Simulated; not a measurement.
# CH7GeN: search for a transition state

Is there a first-order saddle for this 1,2-elimination, which should form H2–H5 and break Ge1–H2, N3–H5, and which two structures does it connect?

Computed with an electronic-structure code, Gaussian basis. Level: PBE0-D4, def2-SVP first, then def2-TZVP.

21 further runs of the same task are left out: 21 set aside as unsound or not needed.

### 1 The system as given

The guess: 10 atoms, charge 0, spin multiplicity 1.

Atoms are counted from 1 here; the program's logs count them from 0.

Bond lengths: Ge1–N3 1.776 Å, Ge1–H6 1.572 Å, Ge1–H7 1.554 Å, N3–C4 1.448 Å, C4–H8 1.096 Å, C4–H9 1.092 Å, C4–H10 1.091 Å. Angles: N3–Ge1–H6 121.1°, N3–Ge1–H7 131.1°, H6–Ge1–H7 102.0°, Ge1–N3–C4 130.4°, N3–C4–H8 112.3°, N3–C4–H9 110.7°, N3–C4–H10 108.6°, H8–C4–H9 108.4°, H8–C4–H10 108.7°, H9–C4–H10 108.1°.

Geometry (Å):

```mol
CH7GeN
  3D, bonds by distance, orders not assigned

 10  7  0  0  0  0  0  0  0  0999 V2000
    0.1630    1.4056    0.0980 Ge  0  0
    1.8727    0.8837   -0.7836 H   0  0
    0.3067   -0.3526   -0.1092 N   0  0
   -0.6271   -1.4132    0.2064 C   0  0
    1.4062    0.0175   -0.7947 H   0  0
   -0.4158    2.0238    1.4228 H   0  0
   -0.1124    2.5358   -0.9329 H   0  0
   -1.3695   -1.5637   -0.5862 H   0  0
   -1.1561   -1.1973    1.1375 H   0  0
   -0.0675   -2.3396    0.3419 H   0  0
  1  3  8  0
  1  6  8  0
  1  7  8  0
  3  4  8  0
  4  8  8  0
  4  9  8  0
  4 10  8  0
M  END
```

Distances that are to change: H2–H5 0.98 Å, Ge1–H2 1.99 Å, N3–H5 1.35 Å.

### 2 Relaxing the guess with the reacting distances held

hold/in.yaml reads:

```yaml
crystal:
  periodic: [false, false, false]
  atoms:
    - {symbol: Ge, position_ang: [0.163000, 1.405600, 0.098000]}
    - {symbol: H, position_ang: [1.872700, 0.883700, -0.783600]}
    - {symbol: N, position_ang: [0.306700, -0.352600, -0.109200]}
    - {symbol: C, position_ang: [-0.627100, -1.413200, 0.206400]}
    - {symbol: H, position_ang: [1.406200, 0.017500, -0.794700]}
    - {symbol: H, position_ang: [-0.415800, 2.023800, 1.422800]}
    - {symbol: H, position_ang: [-0.112400, 2.535800, -0.932900]}
    - {symbol: H, position_ang: [-1.369500, -1.563700, -0.586200]}
    - {symbol: H, position_ang: [-1.156100, -1.197300, 1.137500]}
    - {symbol: H, position_ang: [-0.067500, -2.339600, 0.341900]}
basis:
  gaussian: {orbitals: def2-SVP}
hamiltonian: {xc: pbe0, dispersion: d4}
relax: {f_tol: 0.08, max_steps: 120, escape_saddle: false, constraints: [{distance: [1, 4]}, {distance: [0, 1]}, {distance: [2, 4]}]}
```

The command line of these runs was not kept.

After this run come: Force constants to start from; Saddle search in the small basis; Saddle search in triple zeta; Checking the order of the point; Relaxing after a step of 0.30 Å one way along the mode; Relaxing after a step of 0.30 Å the other way along the mode.

Q: Predict the outcome of this session. Wanted: imaginary mode; barrier from the start side; barrier from the end side; energy of the step; pairs that change; zero-point energy at the saddle.

**Answer**, as computed:

```
                       quantity                                      value
                 imaginary mode                                 1431i cm⁻¹
    barrier from the start side                                   3.822 eV
      barrier from the end side                                   1.349 eV
             energy of the step                                  +2.473 eV
              pairs that change  H2–H5 formed, Ge1–H2 broken, N3–H5 broken
zero-point energy at the saddle                                   1.889 eV
```

What this shows: One imaginary mode, 1431i cm⁻¹, makes this a first-order saddle. Going downhill both ways gives the intended start and end. At PBE0-D4/def2-TZVP the electronic barrier is 3.822 eV, about 149 kT at 298 K, and the step runs 2.473 eV uphill. The barrier is thin enough for tunnelling; the leading (Wigner) term alone is a factor of 3.0 at 298 K. A step off the saddle overshot and began above it in energy, so the link to its end is likely but not proven. The ends are the nearest minima, not always the lowest complexes.

Cost: 98 of the runs behind this (inputs of 2 to 10 atoms) took 0.1 to 77 s of wall time each (median 2.7 s), on 4 threads (processor not recorded). Among them: PBE0-D4/def2-TZVP relaxation (2 runs, 2 to 8 atoms), 0.15 to 6 s each; PBE0-D4/def2-SVP (2 runs, 10 atoms), 13 to 52 s each; PBE0-D4/def2-TZVP (2 runs, 10 atoms), 27 to 44 s each; PBE0-D4/def2-TZVP vibrational analysis (5 runs, 2 to 10 atoms), 0.2 to 77 s each. The times give a sense of scale, and aren't a controlled comparison. The program was a development build.
